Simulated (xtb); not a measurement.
**Al2H4Br2 (SMILES [AlH2-]1[Br+][AlH2-][Br+]1) at GFN0-xTB**

Aim: the vertical singlet–triplet gap of Al2H4Br2 at GFN0-xTB, from 2 runs. 

Program for the calculation: xtb 6.7.1.

5 further runs of the same task are left out: 5 set aside as unsound or not needed.

### 1 The system as given

The species is Al2H4Br2 (8 atoms), meant as a singlet with charge 0. As SMILES, `[AlH2-]1[Br+][AlH2-][Br+]1`. Geometry: a GFN2-xTB relaxation, a rough one for these elements and not checked as a minimum.

Bond lengths: Al1–Br2 2.430 Å, Br2–Al3 2.429 Å, Al1–Br4 2.430 Å, Al3–Br4 2.429 Å, Al1–H5 1.536 Å, Al1–H6 1.532 Å, Al3–H7 1.536 Å, Al3–H8 1.532 Å. Some angles: Al1–Br2–Al3 83.8°, Br2–Al1–Br4 95.6°, Br2–Al3–Br4 95.6°, Al1–Br4–Al3 83.8°, Br2–Al1–H5 106.8°, Br2–Al1–H6 107.2°, Br4–Al1–H5 106.8°, Br4–Al1–H6 107.2°, Br2–Al3–H7 106.8°, Br2–Al3–H8 107.2°.

### 2 Energy and forces at GFN0-xTB

mol.coord reads:

```
$coord
     -1.366253090843      2.697735220993     -0.500493964107  al
      2.393583801235      1.557928011664      1.875647664997  br
      1.375418262548     -2.695921083914      0.481351038465  al
     -2.718522208364     -1.617662254463     -1.294254525495  br
     -0.460771920968      3.776012947705     -3.039605574199  h
     -3.245340057387      3.852452369446      1.374397810440  h
      3.132410024180     -3.290920251513     -1.752059576447  h
      0.889475189600     -4.279587165395      2.855036023607  h
$end
```

Started as:

```console
$ xtb mol.coord --gfn0 --json --grad > out.txt 2> xtb.err
```

Log:

```text
* xtb version 6.7.1
[...]
          :  # basis functions                  48          :
[...]
          :  # electrons                        24          :
[...]
 Zeroth order Hamiltonian       ...        0 min,  0.000 sec ( 10.064%)
[...]
         ::                     SUMMARY                     ::
         :::::::::::::::::::::::::::::::::::::::::::::::::::::
         :: total energy             -12.430169554655 Eh    ::
         :: gradient norm              0.026687250198 Eh/a0 ::
         :: HOMO-LUMO gap              6.073918484944 eV    ::
         ::.................................................::
         :: H0 energy                -12.371269683733 Eh    ::
         :: repulsion energy           0.036342383269 Eh    ::
         :: electrostat energy        -0.092995369417 Eh    ::
         :: -> Gsolv                   0.000000000000 Eh    ::
         ::    -> Gsasa                0.000000000000 Eh    ::
         ::    -> Gshift               0.000000000000 Eh    ::
         :: dispersion energy         -0.002246884773 Eh    ::
         :: short-range corr.          0.000000000000 Eh    ::
         :: add. restraining           0.000000000000 Eh    ::
         :: total charge               0.000000000000 e     ::
         :::::::::::::::::::::::::::::::::::::::::::::::::::::
[...]
        12        2.0000           -0.4219577             -11.4821 (HOMO)
        13                         -0.1987453              -5.4081 (LUMO)
[...]
     #   Z          covCN         q      C6AA      α(0)
     1  13 al       3.534     0.288   140.001    23.041
     2  35 br       1.587    -0.288   188.646    22.160
     3  13 al       3.534     0.288   140.000    23.041
     4  35 br       1.587    -0.288   188.646    22.160
     5   1 h        0.883    -0.002     3.097     2.755
     6   1 h        0.884     0.002     3.043     2.730
     7   1 h        0.883    -0.002     3.097     2.755
     8   1 h        0.884     0.002     3.043     2.730
[...]
     #   Z sym  total        # sym  WBO       # sym  WBO       # sym  WBO
 ---------------------------------------------------------------------------
     1  13 al   3.152 --     6 h    0.883     5 h    0.881     4 br   0.653
                             2 br   0.653
     2  35 br   1.376 --     3 al   0.653     1 al   0.653
     3  13 al   3.152 --     8 h    0.883     7 h    0.881     4 br   0.653
                             2 br   0.653
     4  35 br   1.376 --     3 al   0.653     1 al   0.653
     5   1 h    0.895 --     1 al   0.881
     6   1 h    0.897 --     1 al   0.883
     7   1 h    0.895 --     3 al   0.881
     8   1 h    0.897 --     3 al   0.883
 ---------------------------------------------------------------------------
[...]
          | TOTAL ENERGY              -12.430169554655 Eh   |
          | GRADIENT NORM               0.026687250198 Eh/α |
          | HOMO-LUMO GAP               6.073918484944 eV   |
           -------------------------------------------------
[...]
```

Standard error:

```text
normal termination of xtb
```

It took 0.043 s on 1 thread of Intel Xeon Platinum 8488C (Sapphire Rapids), shared host.

### 3 The triplet, same level

.CHRG reads:

```
0
```

.UHF reads:

```
2
```

in.coord reads:

```
$coord angs
    -0.7229900     1.4275800    -0.2648500  Al
     1.2666300     0.8244200     0.9925500  Br
     0.7278400    -1.4266200     0.2547200  Al
    -1.4385800    -0.8560300    -0.6848900  Br
    -0.2438300     1.9981800    -1.6084900  H
    -1.7173600     2.0386300     0.7273000  H
     1.6576000    -1.7414800    -0.9271500  H
     0.4706900    -2.2646600     1.5108200  H
$end
```

Started as:

```console
$ xtb --grad --gfn 0 -- in.coord > run.log
```

Log:

```text
* xtb version 6.7.1
[...]
          :  # basis functions                  48          :
[...]
          :  # electrons                        24          :
[...]
 Zeroth order Hamiltonian       ...        0 min,  0.000 sec (  9.659%)
[...]
         ::                     SUMMARY                     ::
         :::::::::::::::::::::::::::::::::::::::::::::::::::::
         :: total energy             -12.207510519350 Eh    ::
         :: gradient norm              0.055068971929 Eh/a0 ::
         :: HOMO-LUMO gap              0.071253164322 eV    ::
         ::.................................................::
         :: H0 energy                -12.148610648430 Eh    ::
         :: repulsion energy           0.036342383270 Eh    ::
         :: electrostat energy        -0.092995369417 Eh    ::
         :: -> Gsolv                   0.000000000000 Eh    ::
         ::    -> Gsasa                0.000000000000 Eh    ::
         ::    -> Gshift               0.000000000000 Eh    ::
         :: dispersion energy         -0.002246884773 Eh    ::
         :: short-range corr.          0.000000000000 Eh    ::
         :: add. restraining           0.000000000000 Eh    ::
         :: total charge               0.000000000000 e     ::
         :::::::::::::::::::::::::::::::::::::::::::::::::::::
[...]
        13        0.7987           -0.1987453              -5.4081 (HOMO)
        14        0.2013           -0.1961268              -5.3369 (LUMO)
[...]
     #   Z          covCN         q      C6AA      α(0)
     1  13 Al       3.534     0.288   140.001    23.041
     2  35 Br       1.587    -0.288   188.646    22.160
     3  13 Al       3.534     0.288   140.000    23.041
     4  35 Br       1.587    -0.288   188.646    22.160
     5   1 H        0.883    -0.002     3.097     2.755
     6   1 H        0.884     0.002     3.043     2.730
     7   1 H        0.883    -0.002     3.097     2.755
     8   1 H        0.884     0.002     3.043     2.730
[...]
          | TOTAL ENERGY              -12.207510519350 Eh   |
          | GRADIENT NORM               0.055068971929 Eh/α |
          | HOMO-LUMO GAP               0.071253164322 eV   |
           -------------------------------------------------
[...]
```

Standard error:

```text
normal termination of xtb
```

It took 0.044 s on 1 thread of Intel Xeon Platinum 8488C (Sapphire Rapids), shared host.

### 4 What came out

At GFN0-xTB:

| quantity | value |
| --- | --- |
| singlet: total energy | -12.43017 Eh |
| singlet: dipole moment | 0.36 D |
| singlet: HOMO energy | -11.48 eV |
| singlet: LUMO energy | -5.41 eV |
| singlet: HOMO–LUMO gap | 6.07 eV |
| singlet: dispersion energy | -5.90 kJ/mol |
| singlet: largest force on an atom | 0.775 eV/Å |
| singlet: mean polarisability (D4 model) | 101.4 bohr³ |
| triplet: total energy | -12.20751 Eh |
| triplet: dipole moment | 1.51 D |
| triplet: HOMO energy (partly filled) | -5.41 eV |
| triplet: LUMO energy | -5.34 eV |
| triplet: dispersion energy | -5.90 kJ/mol |
| triplet: largest force on an atom | 1.253 eV/Å |
| triplet: mean polarisability (D4 model) | 101.4 bohr³ |
| vertical energy of the triplet above the singlet | 6.059 eV |

What this shows: The method runs without spin polarisation, so open shells lack the exchange term that lowers high spin: such gaps come out too high and can have the wrong sign. The largest force (singlet) is 0.77 eV/Å: the shape isn't a stationary point for this species at this level. At this shape the triplet lies 6.06 eV (140 kcal/mol) above the singlet.
